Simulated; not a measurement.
# AuF: levels of theory, part 2 of 2

The task, for AuF: compare levels of theory; the runs are relaxing the atoms, batch in weak fields and harmonic vibrations.

Hartree-Fock, Gaussian basis def2-TZVPP, and further levels as typed in the inputs. Earlier steps stand in the parts before.

### 10 Harmonic vibrations

It takes the final geometry of step 9.

input.yaml

```yaml
crystal:
  periodic: [false, false, false]
  atoms:
    - { symbol: Au, position_ang: [0.0, 0.0, -0.97218553] }
    - { symbol: F, position_ang: [0.0, 0.0, 0.97218553] }
basis:
  gaussian: { orbitals: def2-TZVPP }
hamiltonian:
  xc: pbe
phonons: {}
```

Started as:

```
dft run input.yaml --threads 4 --pin off --max-ram 8192MiB --backend cpu --events-out ev --progress --plain --runs-dir out
```

The program printed (excerpt; [...] marks lines left out):

```text
Warning: RAYON_NUM_THREADS=4 ignored (pool sized by the plan → 4); use --threads N
[...]
Functional definition: PBE
[...]
529 factors; their error is unknown
[...]
mean field -6409.21140226 eV, -235.5341747137 hartree, gradient 3.6e-5 eV, S^2 0.000000; 0 other end points of the search recorded, 0 dependent functions left out
[...]
reference -6409.21143812 eV, -235.5341760312 hartree; 14, 14 occupied and 73, 73 virtual orbitals, 529 factors
[...]
529 factors; their error is unknown
mean field -6409.21140226 eV, -235.5341747137 hartree, gradient 3.9e-7 eV, S^2 0.000000; 0 other end points of the search recorded, 0 dependent functions left out
[...]
reference -6409.21143812 eV, -235.5341760312 hartree; 14, 14 occupied and 73, 73 virtual orbitals, 529 factors
[...]
529 factors; their error is unknown
[...]
reference -6409.21143812 eV, -235.5341760312 hartree; 14, 14 occupied and 73, 73 virtual orbitals, 529 factors
[...]
529 factors; their error is unknown
[...]
mean field -6409.21134751 eV, -235.5341727014 hartree, gradient 1.7e-6 eV, S^2 0.000000; 0 other end points of the search recorded, 0 dependent functions left out
[...]
reference -6409.21138337 eV, -235.5341740193 hartree; 14, 14 occupied and 73, 73 virtual orbitals, 529 factors
[...]
529 factors; their error is unknown
mean field -6409.21134693 eV, -235.5341726802 hartree, gradient 1.7e-6 eV, S^2 0.000000; 0 other end points of the search recorded, 0 dependent functions left out
[...]
reference -6409.21138277 eV, -235.5341739973 hartree; 14, 14 occupied and 73, 73 virtual orbitals, 529 factors
Total energy: -6409.21143812 eV, -235.5341760312 hartree
Atom 0 at     0.000000     0.000000    -0.972186 Å, force    -0.000000    -0.000000    -0.000013 eV/Å
Atom 1 at     0.000000     0.000000     0.972186 Å, force     0.000000     0.000000     0.000013 eV/Å
Dipole moment:     0.000000     0.000000    -0.769001 e Å
Vibrations: 525.78 cm⁻¹, zero-point energy 0.032594 eV
```

Run time: 5 s. Hardware: 4 threads of Intel Xeon Platinum 8488C (Sapphire Rapids), shared host; peak memory 0.13 GiB.

Harmonic frequencies from the force constants, with rigid motions projected out (i: imaginary):

| mode | cm⁻¹ | IR (km/mol) |
| --- | --- | --- |
| 1 | 526 | 32.5 |

### 11 Relaxing the atoms: r2SCAN, Gaussian basis def2-TZVPP

input.yaml

```yaml
relax:
  f_tol: 0.001
  max_steps: 200
crystal:
  periodic: [false, false, false]
  atoms:
    - { symbol: Au, position_ang: [0.0, 0.0, -0.96] }
    - { symbol: F, position_ang: [0.0, 0.0, 0.96] }
basis:
  gaussian: { orbitals: def2-TZVPP }
hamiltonian:
  xc: r2scan
```

Started as:

```
dft run input.yaml --threads 4 --pin off --max-ram 8192MiB --backend cpu --events-out ev --progress --plain --runs-dir out
```

The program printed (excerpt; [...] marks lines left out):

```text
Warning: RAYON_NUM_THREADS=4 ignored (pool sized by the plan → 4); use --threads N
[...]
Functional definition: r2SCAN
[...]
529 factors; their error is unknown
[...]
mean field -6410.96486809 eV, -235.5986133943 hartree, gradient 1.7e-5 eV, S^2 0.000000; 0 other end points of the search recorded, 0 dependent functions left out
[...]
reference -6410.96488044 eV, -235.5986138480 hartree; 14, 14 occupied and 73, 73 virtual orbitals, 529 factors
relax step   1: F+E_penalty+E_count = -6410.96486809 eV  Δ(F+E_penalty+E_count) = +0.000e0 eV  max|allowed force component| = 5.127e-2 eV/Å  Δτ_max = 0.0000 Å  (28 SCF iters, accepted)
[...]
relax step   2: F+E_penalty+E_count = -6410.96492845 eV  Δ(F+E_penalty+E_count) = -6.036e-5 eV  max|allowed force component| = 1.462e-2 eV/Å  Δτ_max = 0.0009 Å  (32 SCF iters, accepted)
[...]
relax step   3: F+E_penalty+E_count = -6410.96493384 eV  Δ(F+E_penalty+E_count) = -5.385e-6 eV  max|allowed force component| = 5.196e-5 eV/Å  Δτ_max = 0.0004 Å  (33 SCF iters, accepted)
529 factors; their error is unknown
mean field -6410.96493384 eV, -235.5986158105 hartree, gradient 1.2e-5 eV, S^2 0.000000; 1 other end points of the search recorded, 0 dependent functions left out
[...]
reference -6410.96494619 eV, -235.5986162642 hartree; 14, 14 occupied and 73, 73 virtual orbitals, 529 factors
Total energy: -6410.96494619 eV, -235.5986162642 hartree
Atom 0 at    -0.000000    -0.000000    -0.961285 Å, force     0.000000     0.000000    -0.000052 eV/Å
Atom 1 at     0.000000     0.000000     0.961285 Å, force    -0.000000    -0.000000     0.000052 eV/Å
Dipole moment:    -0.000000    -0.000000    -0.804890 e Å
```

It took 3.9 s on 4 threads of Intel Xeon Platinum 8488C (Sapphire Rapids), shared host; peak memory 0.15 GiB.

Step by step:

```
step  E - E(step 1) (eV)  largest force component (eV/Å)
   1              0.0000                          0.0513
   2             -0.0001                          0.0146
   3             -0.0001                          0.0001
```

Step 1 is the start.

Before: Bond lengths: Au1–F2 1.920 Å.

After: Bond lengths: Au1–F2 1.923 Å.

### 12 Batch in weak fields

It takes final geometries of earlier steps.

input.yaml

```yaml
hamiltonian:
  xc: r2scan
batch:
  members: [f0p.yaml, f0m.yaml, f1p.yaml, f1m.yaml, f2p.yaml, f2m.yaml]
output:
  forces: true
scf:
  lower_state_search: "off"
# f0m.yaml, one of 6 members:
crystal:
  periodic: [false, false, false]
  atoms:
    - { symbol: Au, position_ang: [0.0, 0.0, -0.96128462] }
    - { symbol: F, position_ang: [0.0, 0.0, 0.96128462] }
basis:
  gaussian:
    orbitals: def2-TZVPP
    point_charges:
      - { charge: 2.500062, position_ang: [60.0, 0.0, 0.0] }
      - { charge: -2.500062, position_ang: [-60.0, 0.0, 0.0] }
```

The program printed (excerpt; [...] marks lines left out):

```text
Warning: RAYON_NUM_THREADS=4 ignored (pool sized by the plan → 4); use --threads N
[...]
[... 1 set-up line as earlier in the session ...]
[...]
Member 2: Total energy: -6410.96499720 eV, -235.5986181391 hartree
Member 2: Atom 0 at     0.000000     0.000000    -0.961285 Å, force    -0.000000     0.008358    -0.000035 eV/Å
Member 2: Atom 1 at     0.000000     0.000000     0.961285 Å, force     0.000000    -0.008365     0.000035 eV/Å
Member 2: Dipole moment:     0.000000     0.005104    -0.804885 e Å
Member 2: Checks for a lower state left out: stability, starts, cluster_reference, orbital_swaps, neighbouring_geometries, increment
Member 1: Total energy: -6410.96499720 eV, -235.5986181391 hartree
Member 1: Atom 0 at     0.000000     0.000000    -0.961285 Å, force    -0.008358    -0.000000    -0.000035 eV/Å
Member 1: Atom 1 at     0.000000     0.000000     0.961285 Å, force     0.008365     0.000000     0.000035 eV/Å
[...]
Member 3: Checks for a lower state left out: stability, starts, cluster_reference, orbital_swaps, neighbouring_geometries, increment
Member 4: Total energy: -6410.94889962 eV, -235.5980265638 hartree
Member 4: Atom 0 at     0.000000     0.000000    -0.961285 Å, force    -0.000000    -0.000000     0.017070 eV/Å
Member 4: Atom 1 at     0.000000     0.000000     0.961285 Å, force     0.000000     0.000000    -0.017056 eV/Å
Member 4: Dipole moment:     0.000000     0.000000    -0.798305 e Å
Member 4: Checks for a lower state left out: stability, starts, cluster_reference, orbital_swaps, neighbouring_geometries, increment
Member 5: Total energy: -6410.98112425 eV, -235.5992107971 hartree
Member 5: Atom 0 at     0.000000     0.000000    -0.961285 Å, force    -0.000000    -0.000000    -0.017248 eV/Å
Member 5: Atom 1 at     0.000000     0.000000     0.961285 Å, force     0.000000     0.000000     0.017234 eV/Å
Member 5: Dipole moment:     0.000000     0.000000    -0.811450 e Å
Member 5: Checks for a lower state left out: stability, starts, cluster_reference, orbital_swaps, neighbouring_geometries, increment
```

Run time: 3.6 s. Hardware: 4 threads of Intel Xeon Platinum 8488C (Sapphire Rapids), shared host; peak memory 0.28 GiB.

### 13 Harmonic vibrations

It takes the final geometry of step 12.

input.yaml

```yaml
crystal:
  periodic: [false, false, false]
  atoms:
    - { symbol: Au, position_ang: [0.0, 0.0, -0.96128462] }
    - { symbol: F, position_ang: [0.0, 0.0, 0.96128462] }
basis:
  gaussian: { orbitals: def2-TZVPP }
hamiltonian:
  xc: r2scan
phonons: {}
```

Started as:

```
dft run input.yaml --threads 4 --pin off --max-ram 8192MiB --backend cpu --events-out ev --progress --plain --runs-dir out
```

The program printed (excerpt; [...] marks lines left out):

```text
Warning: RAYON_NUM_THREADS=4 ignored (pool sized by the plan → 4); use --threads N
[...]
[... 1 set-up line as earlier in the session ...]
[...]
529 factors; their error is unknown
[...]
mean field -6410.96493384 eV, -235.5986158105 hartree, gradient 1.8e-5 eV, S^2 0.000000; 0 other end points of the search recorded, 0 dependent functions left out
[...]
reference -6410.96494619 eV, -235.5986162642 hartree; 14, 14 occupied and 73, 73 virtual orbitals, 529 factors
[...]
529 factors; their error is unknown
mean field -6410.96493384 eV, -235.5986158105 hartree, gradient 1.9e-6 eV, S^2 0.000000; 0 other end points of the search recorded, 0 dependent functions left out
[...]
reference -6410.96494619 eV, -235.5986162642 hartree; 14, 14 occupied and 73, 73 virtual orbitals, 529 factors
[...]
529 factors; their error is unknown
[...]
reference -6410.96494619 eV, -235.5986162642 hartree; 14, 14 occupied and 73, 73 virtual orbitals, 529 factors
[...]
529 factors; their error is unknown
mean field -6410.96487249 eV, -235.5986135561 hartree, gradient 2.0e-6 eV, S^2 0.000000; 0 other end points of the search recorded, 0 dependent functions left out
[...]
reference -6410.96488484 eV, -235.5986140098 hartree; 14, 14 occupied and 73, 73 virtual orbitals, 529 factors
[...]
529 factors; their error is unknown
mean field -6410.96487159 eV, -235.5986135230 hartree, gradient 1.9e-6 eV, S^2 0.000000; 0 other end points of the search recorded, 0 dependent functions left out
[...]
reference -6410.96488394 eV, -235.5986139767 hartree; 14, 14 occupied and 73, 73 virtual orbitals, 529 factors
Total energy: -6410.96494619 eV, -235.5986162642 hartree
Atom 0 at     0.000000     0.000000    -0.961285 Å, force     0.000000     0.000000    -0.000051 eV/Å
Atom 1 at     0.000000     0.000000     0.961285 Å, force    -0.000000    -0.000000     0.000051 eV/Å
Dipole moment:     0.000000     0.000000    -0.804890 e Å
Vibrations: 557.35 cm⁻¹, zero-point energy 0.034552 eV
```

Run time: 8.6 s. Hardware: 4 threads of Intel Xeon Platinum 8488C (Sapphire Rapids), shared host; peak memory 0.15 GiB.

Harmonic frequencies from the force constants, with rigid motions projected out (i: imaginary):

| mode | cm⁻¹ | IR (km/mol) |
| --- | --- | --- |
| 1 | 557 | 41.4 |

### 14 Results

The summary covers parts 1 to 2.

| step | level | energy above the lowest (eV) | charge | 2S+1 typed | ⟨S²⟩ | dipole (D) | bond (Å) | time |
| --- | --- | --- | --- | --- | --- | --- | --- | --- |
| 2 | Hartree-Fock, Gaussian basis def2-TZVPP | 0.000 | 0 | 1 | 0.00 | 5.90 | 1.974 | 1.9 s |
| 4 | Hartree-Fock, Gaussian basis def2-TZVPP | 0.000 | 0 | 1 | 0.00 | 5.90 | 1.974 | 4.5 s |
| 5 | LDA, Gaussian basis def2-TZVPP | 0.000 | 0 | 1 | 0.00 | 3.51 | 1.897 | 2.3 s |
| 7 | LDA, Gaussian basis def2-TZVPP | 0.000 | 0 | 1 | 0.00 | 3.51 | 1.897 | 4.2 s |
| 8 | PBE, Gaussian basis def2-TZVPP | 0.000 | 0 | 1 | 0.00 | 3.69 | 1.944 | 3 s |
| 10 | PBE, Gaussian basis def2-TZVPP | 0.000 | 0 | 1 | 0.00 | 3.69 | 1.944 | 5 s |
| 11 | r2SCAN, Gaussian basis def2-TZVPP | 0.000 | 0 | 1 | 0.00 | 3.87 | 1.923 | 3.9 s |
| 13 | r2SCAN, Gaussian basis def2-TZVPP | 0.000 | 0 | 1 | 0.00 | 3.87 | 1.923 | 8.6 s |

Energies compare only among runs of one formula, size, charge, level and basis; each such set counts from its lowest member.

```
                      quantity     value
  mean polarisability (step 3)   2.98 Å³
 harmonic frequencies (step 4)  527 cm⁻¹
    zero-point energy (step 4)  0.033 eV
  mean polarisability (step 6)   4.08 Å³
 harmonic frequencies (step 7)  582 cm⁻¹
    zero-point energy (step 7)  0.036 eV
  mean polarisability (step 9)   4.16 Å³
harmonic frequencies (step 10)  526 cm⁻¹
   zero-point energy (step 10)  0.033 eV
 mean polarisability (step 12)   4.03 Å³
harmonic frequencies (step 13)  557 cm⁻¹
   zero-point energy (step 13)  0.035 eV
```

In step 4 all modes are real: a minimum. In step 7 all modes are real: a minimum. In step 10 all modes are real: a minimum. In step 13 all modes are real: a minimum.
